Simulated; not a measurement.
# Ba3S: a trial structure relaxed

Where does Ba3S go from the start given, anti-BiF3 (D0_3) type (Fm-3m, No. 225)?

Program: an electronic-structure code. Level of theory: DFT PBE, scalar-relativistic, plane waves, PAW. These are calculated values, not measurements.

## 1. The structure to begin with

Symmetry: Fm-3m, No. 225, cubic system. The conventional cell has a = 8.492 Å, b = 8.492 Å, c = 8.492 Å, α = 90.00°, β = 90.00°, γ = 90.00°. Ba (site symmetry m-3m) is surrounded by 8 Ba at 3.68 Å. Around Ba (site symmetry -43m) lie 4 Ba at 3.68 Å and 4 S at 3.68 Å. S (site symmetry m-3m) has 8 Ba at 3.68 Å as nearest neighbours.

As a file:

```cif
data_structure
_symmetry_space_group_name_H-M 'P 1'
_symmetry_Int_Tables_number 1
_cell_length_a 6.0050
_cell_length_b 6.0050
_cell_length_c 6.0050
_cell_angle_alpha 60.000
_cell_angle_beta 60.000
_cell_angle_gamma 60.000
_cell_volume 153.11
loop_
_atom_site_label
_atom_site_type_symbol
_atom_site_fract_x
_atom_site_fract_y
_atom_site_fract_z
_atom_site_occupancy
Ba1 Ba 0.50000 0.50000 0.50000 1
Ba2 Ba 0.25000 0.25000 0.25000 1
Ba3 Ba 0.75000 0.75000 0.75000 1
S1 S 0.00000 0.00000 0.00000 1
```

## 2. Probe: one point at the start

input.yaml

```yaml
crystal:
  lattice:
    - [0.0, 4.246142446, 4.246142446]
    - [4.246142446, 0.0, 4.246142446]
    - [4.246142446, 4.246142446, 0.0]
  atoms:
    - { symbol: Ba, position: [0.5, 0.5, 0.5] }
    - { symbol: Ba, position: [0.25, 0.25, 0.25] }
    - { symbol: Ba, position: [0.75, 0.75, 0.75] }
    - { symbol: S, position: [0.0, 0.0, 0.0] }
basis:
  ecutwfc: 420
kpoints:
  mp_grid: { grid: [4, 4, 4] }
hamiltonian:
  xc: pbe
scf:
  occupations: { method: gaussian, width: 0.1 }
  lower_state_search: "off"
output:
  forces: true
  stress: true
  eigenvalues: true
```

Launch:

```
$ dft run input.yaml --threads 1 --pin off --max-ram 2560MiB --backend cpu --events-out ev --progress --plain --runs-dir out
```

The log of the run, shortened:

```text
[...]
SCF converged after 6 iterations
Free energy (F): -18751.260488 eV
[...]
E sigma→0 (E₀):  -18751.247016 eV
Entropy (-TS):   -0.026944 eV (-6.736 meV/atom)
Fermi energy:    8.878742 eV
[...]
--- Forces (eV/Å), atoms counted from 1 ---
  atom   1  Ba     0.00000000    -0.00000000    -0.00000000
  atom   2  Ba    -0.00000000    -0.00000000     0.00000000
  atom   3  Ba    -0.00000000     0.00000000    -0.00000000
  atom   4  S     -0.00000000    -0.00000000     0.00000000
[...]
--- Stress (GPa, compression-positive) ---
        0.635693       0.000000       0.000000
        0.000000       0.635693       0.000000
       -0.000000       0.000000       0.635693
  P = ⅓ Tr σ = 0.6357 GPa (6.357 kbar)
--- Band table (eV; the first three rows and the last of 8) ---
  k-point 0: bands = ["-20.2611", "-19.7384", "-19.7368", "-5.7283", "-5.7283", "-5.7283", "-5.2324", "-5.2324", "-5.2324", "-4.6626", "-4.6626", "-4.6626", "-3.3514", "5.8603", "5.8603", "5.8603", "7.2669", "7.8624", "7.8624", "10.1143", "10.1143", "10.1143"]
[...]
```

Wall time 2.1 s (1 thread of Arm Neoverse V1, shared host); peak memory 0.38 GiB.

The probe gives pressure 0.6 GPa, largest force 0.00 eV/Å, gap on this mesh none (metal). By this gap the next run takes a mesh of 10×10×10.

## 3. Full relaxation

Changes to input.yaml since step 2:

```diff
@@ -13,3 +13,3 @@
 kpoints:
-  mp_grid: { grid: [4, 4, 4] }
+  mp_grid: { grid: [10, 10, 10] }
 hamiltonian:
@@ -18,3 +18,2 @@
   occupations: { method: gaussian, width: 0.1 }
-  lower_state_search: "off"
 output:
@@ -23 +22,6 @@
   eigenvalues: true
+relax:
+  adjacent_minimum: "off"
+  f_tol: 0.01
+  max_steps: 80
+  cell: { stress_tol: 0.05 }
```

Launch:

```
$ dft run input.yaml --threads 1 --pin off --max-ram 2560MiB --backend cpu --events-out ev --progress --plain --runs-dir out
```

The log of the run:

```text
Warning: RAYON_NUM_THREADS=1 ignored (pool sized by the plan → 1); use --threads N
Engine: dft, aarch64-unknown-linux-gnu
Pseudopotentials: kind: paw
Pseudopotential: Ba, paw, valence charge 10, recommended cutoff 420 eV (normal), Ba.paw
Pseudopotential: S, paw, valence charge 6, recommended cutoff 420 eV (normal), S.paw
Functional definition: PBE
  parameter kappa = 0.804
  parameter beta = 0.06672455060314922
  exchange = pbe_x(kappa = kappa, mu = beta*pi^2/3)
  correlation = pbe_c(beta = beta)
Crystal: 4 atoms, lattice volume = 153.114 Å³
Basis set: ecut = 420 eV, 2975 PW (Γ), exchange–correlation on 90×90×90 points (8 copies of the dense FFT grid, shifted against one another)
Bands: 22, of which v1, the nominal top of the filled ones, is band 18 counted from 1 (17 counted from 0)
Symmetry: 48 space group operations
Space group: Fm-3m (ITA 225), of the structure as read, at distance tolerance 5.3e-5 Å
k-points: 47 of 1000
Non-local potential: Ba, projectors of the file, l = 0: 3, l = 1: 2, l = 2: 2, l = 3: 2
Non-local potential: S, projectors of the file, l = 0: 2, l = 1: 2, l = 2: 2
PAW form: soft (Blöchl's): semilocal exchange-correlation on the pseudo side does not see the compensation charge
PAW one-centre angular grid: Ba, 194 points (default); XC on 64 Gauss nodes
PAW one-centre angular grid: S, 110 points (default); XC on 64 Gauss nodes
Initial density: superposition of atomic densities (neutral atoms: chi_scale 0, normalization atom), corrected by the library's trained network
Initial wavefunctions: pseudopotential atomic-orbital guess
Functional: x = pbe(κ = 0.804, μ = 0.2195149727645171), c = pbe(β = 0.06672455060314922)
SCF iter   1: F=—  HF=-18751.230676 eV  |F-HF|=—  |Δ(HF+E_count)|=         —  Δρ=3.36e-3  dr2=5.19e-2  ethr=1.77e-3  ⟨swp⟩=9.5  Hψ=6033  notcnv=0
preconditioner: auto → Kerker (q_TF=auto, 2.143 Å⁻¹)  [metal: Δε(μ)=0.011 eV  Ē_g=10.475 eV  σ=0.100 eV  W_gap=0.06  n_scr=26 (ndim 8)  ℏωp=16.4 eV  f_vac=0.000  D(μ)=7.74/eV (n_scr^D=64)]
SCF iter   2: F=—  HF=-18751.221438 eV  |F-HF|=—  |Δ(HF+E_count)|=   9.24e-3  Δρ=1.42e-3  dr2=9.87e-3  ethr=1.44e-4  ⟨swp⟩=1.6  Hψ=1541  notcnv=0
SCF iter   3: F=—  HF=-18751.220268 eV  |F-HF|=—  |Δ(HF+E_count)|=   1.17e-3  Δρ=5.65e-4  dr2=1.25e-3  ethr=2.74e-5  ⟨swp⟩=2.0  Hψ=1271  notcnv=0
SCF iter   4: F=—  HF=-18751.220161 eV  |F-HF|=—  |Δ(HF+E_count)|=   1.07e-4  Δρ=1.32e-4  dr2=5.54e-5  ethr=3.47e-6  ⟨swp⟩=2.8  Hψ=1856  notcnv=0
SCF iter   5: F=—  HF=-18751.220213 eV  |F-HF|=—  |Δ(HF+E_count)|=   5.20e-5  Δρ=3.25e-5  dr2=1.91e-6  ethr=1.54e-7  ⟨swp⟩=2.8  Hψ=1847  notcnv=0
SCF iter   6: F=-18751.220214 eV  HF=-18751.220214 eV  |F-HF|=4.21e-8  |Δ(HF+E_count)|=   9.90e-7  Δρ=6.82e-6  dr2=8.09e-8  ethr=2.78e-10  ⟨swp⟩=5.9  Hψ=6201  notcnv=0
SCF 1 converged in 6 iterations: F = -18751.220214 eV  dr2 = 8.09e-8
relax step   1: F+E_penalty+E_count = -18751.22021407 eV  Δ(F+E_penalty+E_count) = +0.000e0 eV  max|allowed force component| = 3.469e-18 eV/Å  Δτ_max = 0.0000 Å  P = +0.277 GPa  Ω = 153.114 Å³  (6 SCF iters, dr2 threshold 1.00e-7 eV, accepted)
Crystal: 4 atoms, lattice volume = 154.312 Å³
Initial density: handed on by an earlier stage of this run
Initial wavefunctions: those handed on with the density
iter 1 solved again at ethr=3.75e-6 eV; its pass at ethr=3.10e-3 eV (dr2=1.35e-3 eV) is discarded
SCF iter   1: F=—  HF=-18751.222311 eV  |F-HF|=—  |Δ(HF+E_count)|=         —  Δρ=5.49e-4  dr2=1.37e-3  ethr=3.75e-6  ⟨swp⟩=2.2  Hψ=5853  notcnv=0
preconditioner: auto → Kerker (q_TF=auto, 2.141 Å⁻¹)  [metal: Δε(μ)=0.006 eV  Ē_g=10.484 eV  σ=0.100 eV  W_gap=0.03  n_scr=26 (ndim 8)  ℏωp=16.4 eV  f_vac=0.000  D(μ)=7.66/eV (n_scr^D=64)]
SCF iter   2: F=—  HF=-18751.222067 eV  |F-HF|=—  |Δ(HF+E_count)|=   2.45e-4  Δρ=2.07e-4  dr2=1.66e-4  ethr=3.75e-6  ⟨swp⟩=2.0  Hψ=1190  notcnv=0
SCF iter   3: F=—  HF=-18751.222089 eV  |F-HF|=—  |Δ(HF+E_count)|=   2.26e-5  Δρ=9.58e-5  dr2=2.86e-5  ethr=4.61e-7  ⟨swp⟩=2.0  Hψ=1184  notcnv=0
SCF iter   4: F=—  HF=-18751.222084 eV  |F-HF|=—  |Δ(HF+E_count)|=   5.48e-6  Δρ=2.38e-5  dr2=1.12e-6  ethr=7.94e-8  ⟨swp⟩=2.0  Hψ=1266  notcnv=0
SCF iter   5: F=-18751.222084 eV  HF=-18751.222084 eV  |F-HF|=7.80e-9  |Δ(HF+E_count)|=   1.50e-7  Δρ=3.88e-6  dr2=3.22e-8  ethr=5.32e-10  ⟨swp⟩=6.5  Hψ=5726  notcnv=0
SCF 2 converged in 5 iterations: F = -18751.222084 eV  dr2 = 3.22e-8
relax step   2: F+E_penalty+E_count = -18751.22208391 eV  Δ(F+E_penalty+E_count) = -1.870e-3 eV  max|allowed force component| = 2.472e-17 eV/Å  Δτ_max = 0.0000 Å  P = +0.227 GPa  Ω = 154.312 Å³  energy of the carried Pulay correction = -1.233e-5 eV  (5 SCF iters, dr2 threshold 1.92e-7 eV, accepted)
Crystal: 4 atoms, lattice volume = 160.012 Å³
Basis set: ecut = 420 eV, 3119 PW (Γ), exchange–correlation on 90×90×90 points (8 copies of the dense FFT grid, shifted against one another)
iter 1 solved again at ethr=9.26e-5 eV; its pass at ethr=3.10e-3 eV (dr2=3.33e-2 eV) is discarded
SCF iter   1: F=—  HF=-18751.232993 eV  |F-HF|=—  |Δ(HF+E_count)|=         —  Δρ=2.59e-3  dr2=3.26e-2  ethr=9.26e-5  ⟨swp⟩=1.6  Hψ=5881  notcnv=0
preconditioner: auto → Kerker (q_TF=auto, 2.128 Å⁻¹)  [metal: Δε(μ)=0.019 eV  Ē_g=10.478 eV  σ=0.100 eV  W_gap=0.11  n_scr=26 (ndim 8)  ℏωp=16.1 eV  f_vac=0.000  D(μ)=7.58/eV (n_scr^D=64)]
SCF iter   2: F=—  HF=-18751.227057 eV  |F-HF|=—  |Δ(HF+E_count)|=   5.94e-3  Δρ=9.51e-4  dr2=3.83e-3  ethr=9.06e-5  ⟨swp⟩=2.0  Hψ=1181  notcnv=0
SCF iter   3: F=—  HF=-18751.226328 eV  |F-HF|=—  |Δ(HF+E_count)|=   7.29e-4  Δρ=4.53e-4  dr2=6.51e-4  ethr=1.06e-5  ⟨swp⟩=2.0  Hψ=1192  notcnv=0
SCF iter   4: F=—  HF=-18751.226206 eV  |F-HF|=—  |Δ(HF+E_count)|=   1.22e-4  Δρ=1.03e-4  dr2=2.33e-5  ethr=1.81e-6  ⟨swp⟩=2.1  Hψ=1307  notcnv=0
SCF iter   5: F=—  HF=-18751.226270 eV  |F-HF|=—  |Δ(HF+E_count)|=   6.42e-5  Δρ=1.70e-5  dr2=4.59e-7  ethr=6.48e-8  ⟨swp⟩=2.5  Hψ=1886  notcnv=0
SCF iter   6: F=-18751.226270 eV  HF=-18751.226270 eV  |F-HF|=1.14e-8  |Δ(HF+E_count)|=   3.20e-7  Δρ=3.40e-6  dr2=1.83e-8  ethr=3.58e-10  ⟨swp⟩=7.4  Hψ=6060  notcnv=0
SCF 3 converged in 6 iterations: F = -18751.226270 eV  dr2 = 1.83e-8
relax step   3: F+E_penalty+E_count = -18751.22627020 eV  Δ(F+E_penalty+E_count) = -4.186e-3 eV  max|allowed force component| = 2.747e-17 eV/Å  Δτ_max = 0.0000 Å  P = +0.016 GPa  Ω = 160.012 Å³  energy of the carried Pulay correction = -6.970e-5 eV  (6 SCF iters, dr2 threshold 1.29e-7 eV, accepted)
Initial wavefunctions: pseudopotential atomic-orbital guess (no wavefunctions were taken with the density)
iter 1 solved again at ethr=1.77e-6 eV; its pass at ethr=3.10e-3 eV (dr2=6.37e-4 eV) is discarded
SCF iter   1: F=—  HF=-18751.226284 eV  |F-HF|=—  |Δ(HF+E_count)|=         —  Δρ=9.93e-6  dr2=3.32e-8  ethr=1.77e-6  ⟨swp⟩=3.1  Hψ=8529  notcnv=0
eigensolver tolerance schedule: the retry pair's looser diagonalisation over-reported the residual by 19172.84 of it (diagonalisation noise at an unbounded share of the residual, at the tolerance the schedule requests for it); recorded, not acted on — ethr = c·dr2/N_el stays at c = 1.0e-1
preconditioner: auto → Kerker (q_TF=auto, 2.128 Å⁻¹)  [metal: Δε(μ)=0.010 eV  Ē_g=10.461 eV  σ=0.100 eV  W_gap=0.06  n_scr=26 (ndim 8)  ℏωp=16.1 eV  f_vac=0.000  D(μ)=7.57/eV (n_scr^D=64)]
SCF iter   2: F=—  HF=-18751.226345 eV  |F-HF|=—  |Δ(HF+E_count)|=   6.05e-5  Δρ=5.45e-6  dr2=1.47e-8  ethr=9.22e-11  ⟨swp⟩=3.3  Hψ=2700  notcnv=0
SCF iter   3: F=—  HF=-18751.226345 eV  |F-HF|=—  |Δ(HF+E_count)|=   1.27e-7  Δρ=1.81e-6  dr2=2.45e-9  ethr=4.08e-11  ⟨swp⟩=2.0  Hψ=1273  notcnv=0
SCF iter   4: F=—  HF=-18751.226345 eV  |F-HF|=—  |Δ(HF+E_count)|=   1.01e-8  Δρ=3.95e-7  dr2=2.58e-10  ethr=6.79e-12  ⟨swp⟩=2.1  Hψ=1363  notcnv=0
SCF iter   5: F=—  HF=-18751.226345 eV  |F-HF|=—  |Δ(HF+E_count)|=  2.40e-10  Δρ=1.97e-7  dr2=9.59e-11  ethr=1.00e-12  ⟨swp⟩=1.9  Hψ=1542  notcnv=0
SCF iter   6: F=-18751.226345 eV  HF=-18751.226345 eV  |F-HF|=3.64e-12  |Δ(HF+E_count)|=  3.64e-12  Δρ=6.26e-8  dr2=1.10e-11  ethr=1.00e-12  ⟨swp⟩=4.3  Hψ=3874  notcnv=0
SCF 4 converged in 6 iterations: F = -18751.226345 eV  dr2 = 1.10e-11
relax step   4: F+E_penalty+E_count = -18751.22634468 eV  Δ(F+E_penalty+E_count) = -7.448e-5 eV  max|allowed force component| = 3.050e-17 eV/Å  Δτ_max = 0.0000 Å  P = +0.017 GPa  Ω = 160.012 Å³  stress off target by 1.69e-2 GPa  SCF on the basis re-selected at this cell (its energy is not comparable with the rows above)  (6 SCF iters)
basis re-selected at this cell: Δ(F+E_penalty+E_count) = -7.448e-5 eV, ΔP = +0.000 GPa vs the last step (what re-selecting the basis moved, of the pressure what is left beyond the Pulay correction that the steps carried, after the strain that the cell walked since its last selection, with what the two solves' SCF thresholds leave and, on support functions, any second-order correction that the steps lacked; it is no measure of the basis error at this ecutwfc). This SCF's stress stands 1.69e-2 GPa from its target on what of the cell is left free (relax.cell.stress_tol is 5.00e-2 GPa) and its largest allowed force component is 3.05e-17 eV/Å (relax.f_tol is 1.00e-2 eV/Å): within both
SCF converged after 6 iterations
Free energy (F): -18751.226345 eV
Harris-Foulkes:  -18751.226345 eV  (|F-HF|=3.64e-12)
Internal energy: -18751.188482 eV  (E = F + TS)
E sigma→0 (E₀):  -18751.207413 eV
Entropy (-TS):   -0.037862 eV (-9.466 meV/atom)
Fermi energy:    8.417475 eV
--- Per-component energies (eV) ---
  E_band       = -167.276731
  E_kinetic    = 609.683745
  E_local      = -981.433955  (includes V_loc(G=0)·N_el)
  E_nonlocal   = 201.252852
  E_hartree    = 303.924381
  E_xc         = -599.305260
  E_vxc        = -492.095552  (∫ρ·V_xc dr)
  E_paw        = -16278.180247  (= ΣΔE_a)
  E_vpaw       = -112.532632  (= ΣTr[D̂ρ^β])
  E_aug_tail   = -0.000003  (compensation charges beyond the density's cutoff)
  E_ewald      = -2007.129994
  E_smearing   = -0.037862  (= −TS)
  E_closure    = -0.000000  (closes the sum)
  Σ components = -18751.226345   (vs F -18751.226345, Δ=0.00e0)
--- Forces (eV/Å), atoms counted from 1 ---
  atom   1  Ba     0.00000000    -0.00000000    -0.00000000
  atom   2  Ba     0.00000000     0.00000000     0.00000000
  atom   3  Ba    -0.00000000    -0.00000000    -0.00000000
  atom   4  S     -0.00000000    -0.00000000     0.00000000
  max |Σ_I F_I| component: 9.83e-18 eV/Å
--- Stress (GPa, compression-positive) ---
        0.016911       0.000000       0.000000
        0.000000       0.016911       0.000000
        0.000000       0.000000       0.016911
  P = ⅓ Tr σ = 0.0169 GPa (0.169 kbar)
--- Band table (eV; the first three rows and the last of 47) ---
  k-point 0: bands = ["-20.7364", "-20.2695", "-20.2660", "-6.1774", "-6.1774", "-6.1774", "-5.7150", "-5.7150", "-5.7150", "-5.2142", "-5.2142", "-5.2142", "-3.7348", "5.4990", "5.4990", "5.4990", "6.6967", "7.4986", "7.4986", "9.5674", "9.5674", "9.5674"]
  k-point 1: bands = ["-20.7325", "-20.2721", "-20.2677", "-6.1952", "-6.1912", "-6.1912", "-5.6992", "-5.6992", "-5.6722", "-5.2505", "-5.2154", "-5.2154", "-3.7180", "5.4094", "5.4897", "5.4897", "6.9357", "7.6082", "7.6082", "9.3982", "9.5039", "9.5039"]
  k-point 2: bands = ["-20.7221", "-20.2792", "-20.2720", "-6.2248", "-6.2236", "-6.2236", "-5.6619", "-5.6619", "-5.5859", "-5.3300", "-5.2184", "-5.2184", "-3.6821", "5.2975", "5.4723", "5.4723", "7.4564", "7.9135", "7.9135", "9.0015", "9.3575", "9.3575"]
  k-point 46: bands = ["-20.6772", "-20.3037", "-20.2964", "-6.4664", "-6.2994", "-6.1646", "-5.7769", "-5.3824", "-5.3679", "-5.3214", "-5.2970", "-5.2779", "-3.6009", "5.3814", "5.5319", "5.6639", "8.0247", "8.1312", "8.4378", "8.8282", "9.0662", "9.6641"]
--- Relaxed structure (3 steps of the walk, 3 accepted, 1 SCFs on fresh bases) ---
  F+E_penalty+E_count = -18751.22634468 eV   max|allowed force component| = 3.050e-17 eV/Å   (the final SCF, on the basis selected at the relaxed cell)
  cell:  # Å, volume = 160.0115 Å³
    - [7.006136545231423e-35, 4.308973018968366, 4.308973018968366]
    - [4.308973018968366, 1.853441576965771e-33, 4.308973018968366]
    - [4.308973018968366, 4.308973018968366, 2.2164868343095818e-33]
  atoms:
    - { symbol: Ba, position: [0.5, 0.5, 0.5] }
    - { symbol: Ba, position: [0.25, 0.25, 0.25] }
    - { symbol: Ba, position: [0.7499999999999999, 0.7499999999999999, 0.7499999999999999] }
    - { symbol: S, position: [1.252305195363599e-34, -1.1082016942376672e-34, -2.4968220099030245e-34] }
```

Wall time 40 s (1 thread of Arm Neoverse V1, shared host); peak memory 0.49 GiB.

Relaxation path:

| step | E - E(step 1) (eV/cell) | largest force component (eV/Å) | pressure (GPa) | volume (Å³) |
| --- | --- | --- | --- | --- |
| 1 | 0.0000 | 0.0000 | 0.28 | 153.11 |
| 2 | -0.0019 | 0.0000 | 0.23 | 154.31 |
| 3 | -0.0061 | 0.0000 | 0.02 | 160.01 |
| 4 | -0.0061 | 0.0000 | 0.02 | 160.01 |

Step 1 is the start. Step 4 repeats the geometry before it on a plane-wave basis chosen anew for that cell, so its energy need not be comparable with the rows above.

Lengths and angles in the start's conventional setting:

|  | before | after | change |
| --- | --- | --- | --- |
| a (Å) | 8.492 | 8.618 | +1.5 % |
| b (Å) | 8.492 | 8.618 | +1.5 % |
| c (Å) | 8.492 | 8.618 | +1.5 % |
| volume (Å³/atom) | 38.28 | 40.00 | +4.5 % |
| shortest distance (Å) | 3.677 | 3.732 | +1.5 % |
| space group (0.01 Å) | Fm-3m | Fm-3m | same |

Forces and stress were held to the start's 48 operations: a distortion of lower symmetry was not tested.

## 4. Changing settings: dispersion d3bjatm, mixing.algorithm broyden, mixing.beta 0.7, mixing.ndim 16

input.yaml

```yaml
crystal:
  lattice:
    - [0.0, 4.308973019, 4.308973019]
    - [4.308973019, 0.0, 4.308973019]
    - [4.308973019, 4.308973019, 0.0]
  atoms:
    - { symbol: Ba, position: [0.5, 0.5, 0.5] }
    - { symbol: Ba, position: [0.25, 0.25, 0.25] }
    - { symbol: Ba, position: [0.75, 0.75, 0.75] }
    - { symbol: S, position: [0.0, 0.0, 0.0] }
basis:
  ecutwfc: 420
kpoints:
  mp_grid: { grid: [10, 10, 10] }
hamiltonian:
  xc: pbe
  dispersion: d3bjatm
scf:
  occupations: { method: gaussian, width: 0.1 }
  mixing: { algorithm: broyden, beta: 0.7, ndim: 16 }
output:
  forces: true
  eigenvalues: true
  stress: true
```

Launch:

```
$ dft run input.yaml --threads 1 --pin off --max-ram 2560MiB --backend cpu --events-out ev --progress --plain --runs-dir out
```

The log of the run, shortened:

```text
Warning: RAYON_NUM_THREADS=1 ignored (pool sized by the plan → 1); use --threads N
[...]
[... 4 set-up lines as earlier in the session ...]
[...]
Crystal: 4 atoms, lattice volume = 160.012 Å³
Basis set: ecut = 420 eV, 3119 PW (Γ), exchange–correlation on 90×90×90 points (8 copies of the dense FFT grid, shifted against one another)
Bands: 22, of which v1, the nominal top of the filled ones, is band 18 counted from 1 (17 counted from 0)
[... 1 set-up line as earlier in the session ...]
Space group: Fm-3m (ITA 225), of the structure as read, at distance tolerance 5.4e-5 Å
k-points: 47 of 1000
[...]
SCF iter   1: F=—  HF=-18752.315777 eV  |F-HF|=—  |Δ(HF+E_count)|=         —  Δρ=3.54e-3  dr2=5.85e-2  ethr=1.77e-3  ⟨swp⟩=9.1  Hψ=5917  notcnv=0
[...]
SCF converged after 7 iterations
Stability not checked: this state was not tested for a lower state beside it, because the mixer in use, unlike msr1, does not test its closes by its own steps (another_mixer; see scf.mixing.algorithm and scf.lower_state_search)
Free energy (F): -18752.306279 eV
[...]
E sigma→0 (E₀):  -18752.287348 eV
Entropy (-TS):   -0.037863 eV (-9.466 meV/atom)
Fermi energy:    8.417463 eV
[...]
--- Forces (eV/Å), atoms counted from 1 ---
  atom   1  Ba     0.00000000    -0.00000000    -0.00000000
  atom   2  Ba    -0.00000000    -0.00000000    -0.00000000
  atom   3  Ba    -0.00000000    -0.00000000    -0.00000000
  atom   4  S     -0.00000000     0.00000000     0.00000000
[...]
--- Stress (GPa, compression-positive) ---
       -1.011414      -0.000000      -0.000000
        0.000000      -1.011414       0.000000
       -0.000000       0.000000      -1.011414
  P = ⅓ Tr σ = -1.0114 GPa (-10.114 kbar)
--- Band table (eV; the first three rows and the last of 47) ---
[... band rows left out ...]
[...]
```

It took 10 s on 1 thread of Arm Neoverse V1, shared host; peak memory 0.46 GiB.

| run | ending | energy change | pressure (GPa) | gap (eV) | force (eV/Å) | cycles | time |
| --- | --- | --- | --- | --- | --- | --- | --- |
| step 3 | converged | 0 | 0.0 | 0.00 | 0.00 | - | 40 s |
| variant | converged | -270.0 meV/atom (offset of the dispersion model) | -1.0 | 0.00 | 0.00 | 7 | 10 s |

Changing the dispersion term and mixing moves the energy by -270.0 meV/atom, and the pressure goes from 0.0 to -1.0 GPa. The dispersion term adds attraction between atoms and pulls the pressure down.

## 5. Results

Formation energies count from the elements, computed with the same settings in runs not shown here.

| quantity | value |
| --- | --- |
| cell (conventional) | a = 8.618 Å, b = 8.618 Å, c = 8.618 Å, α = 90.00°, β = 90.00°, γ = 90.00° |
| space group | Fm-3m (No. 225) |
| volume | 40.00 Å³/atom |
| gap on the mesh | none (metal) |
| formation energy from the elements | -0.133 eV/atom |

In words: The space group stayed Fm-3m, and from the first guess the volume went from 38.28 to 40.00 Å³/atom. With -0.13 eV/atom it lies under the elements, which doesn't yet make it stable against other compounds of them. The final runs have no spin polarisation, so no magnetic state was tried and one may lie lower.
